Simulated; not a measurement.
# SiH (SMILES [SiH]): UPBE/def2-TZVPPD

What is the electronic atomisation energy of SiH at UPBE/def2-TZVPPD? 

The calculation is run with an electronic-structure code.

29 further runs of the same task are left out: 1 that didn't finish, 28 set aside as unsound or not needed.

## Step 1: The system as given

SiH has 2 atoms, charge 0, and is taken as a doublet. As SMILES, `[SiH]`. The coordinates come from a PBE0-D4/def2-TZVP relaxation.

Bond lengths: Si1–H2 1.532 Å.

## Step 2: The energy at UPBE/def2-TZVPPD

input.yaml

```yaml
basis:
  gaussian:
    orbitals: def2-TZVPPD.json
crystal:
  periodic: [false, false, false]
  atoms:
    - symbol: Si
      position_ang: [0.000000, 0.000000, -0.007580]
    - symbol: H
      position_ang: [-0.000000, -0.000000, 1.524140]
accuracy: high
magnetization:
  spin_polarized: true
  initial_magnetization: 1
output: {orbitals: {seedname: orbitals}}
hamiltonian:
  xc: pbe
```

The basis set def2-TZVPPD is read from a file made from the Basis Set Exchange's data (not shown).

Run with:

```sh
$ dft run input.yaml --threads 1 --pin off --max-ram 3480MiB --events-out events.jsonl --progress --plain --runs-dir runs
```

What it wrote:

```text
Warning: RAYON_NUM_THREADS=1 ignored (pool sized by the plan → 1); use --threads N
Functional definition: PBE
  name "PBE"
  parameter kappa = 0.804
  parameter beta = 0.06672455060314922
  exchange = pbe_x(kappa = kappa, mu = beta*pi^2/3)
  correlation = pbe_c(beta = beta)
821 factors; integrals over basis functions are off by at most 3.9e-9 eV
mean field evaluation 1: about -7886.3192 eV, gradient 8.0e0 eV
mean field evaluation 2: about -7886.5348 eV, gradient 6.0e0 eV
mean field evaluation 4: about -7886.8780 eV, gradient 2.9e-1 eV
mean field evaluation 8: about -7886.8766 eV, gradient 2.5e-3 eV
mean field evaluation 16: about -7886.8766 eV, gradient 4.4e-6 eV
mean field evaluation 32: about -7886.8766 eV, gradient 2.0e-8 eV
mean field -7886.87656200 eV, -289.8373677366 hartree, gradient 2.1e-8 eV, S^2 0.755457; 2 other end points of the search recorded, 0 dependent functions left out
reference -7886.87656449 eV, -289.8373678281 hartree; 8, 7 occupied and 57, 58 virtual orbitals, 821 factors
Total energy: -7886.87656449 eV, -289.8373678281 hartree
```

Wall time 2.5 s (1 thread of Arm Neoverse V2, shared host); peak memory 0.13 GiB.

## Step 3: The H atom

input.yaml

```yaml
crystal:
  periodic: [false, false, false]
  atoms:
    - {symbol: H, position_ang: [0.000000, 0.000000, 0.000000]}
basis:
  gaussian:
    orbitals: def2-TZVPPD.json
magnetization:
  spin_polarized: true
  initial_magnetization: 1
hamiltonian:
  xc: {name: PBE}
accuracy: high
```

The basis set def2-TZVPPD is read from a file made from the Basis Set Exchange's data (not shown).

Run the same way, it converges to -0.49962 Eh (log not shown).

## Step 4: The Si atom at the same level

in.yaml

```yaml
crystal:
  periodic: [false, false, false]
  atoms:
    - {symbol: Si, position_ang: [0.000000, 0.000000, 0.000000]}
basis:
  gaussian:
    orbitals: def2-TZVPPD.json
hamiltonian:
  xc: pbe
magnetization:
  spin_polarized: true
  initial_magnetization: 2
accuracy: high
```

The basis set def2-TZVPPD is read from a file made from the Basis Set Exchange's data (not shown).

Run the same way, it converges to -289.22301 Eh (log not shown).

## Step 5: Outcome

Level: UPBE/def2-TZVPPD.

| quantity | value |
| --- | --- |
| molecule: total energy | -289.83737 Eh |
| molecule: HOMO energy (highest over α and β) | -4.50 eV |
| molecule: LUMO energy (lowest over α and β) | -4.20 eV |
| molecule: ⟨S²⟩ | 0.755 |
| H atom: total energy | -0.49962 Eh |
| H atom: ⟨S²⟩ | 0.750 |
| Si atom: total energy | -289.22301 Eh |
| Si atom: ⟨S²⟩ | 2.004 |
| electronic atomisation energy | 3.122 eV |

In words: Taking the molecule apart into free atoms costs 3.12 eV (72 kcal/mol), before zero-point energy and without spin-orbit coupling.
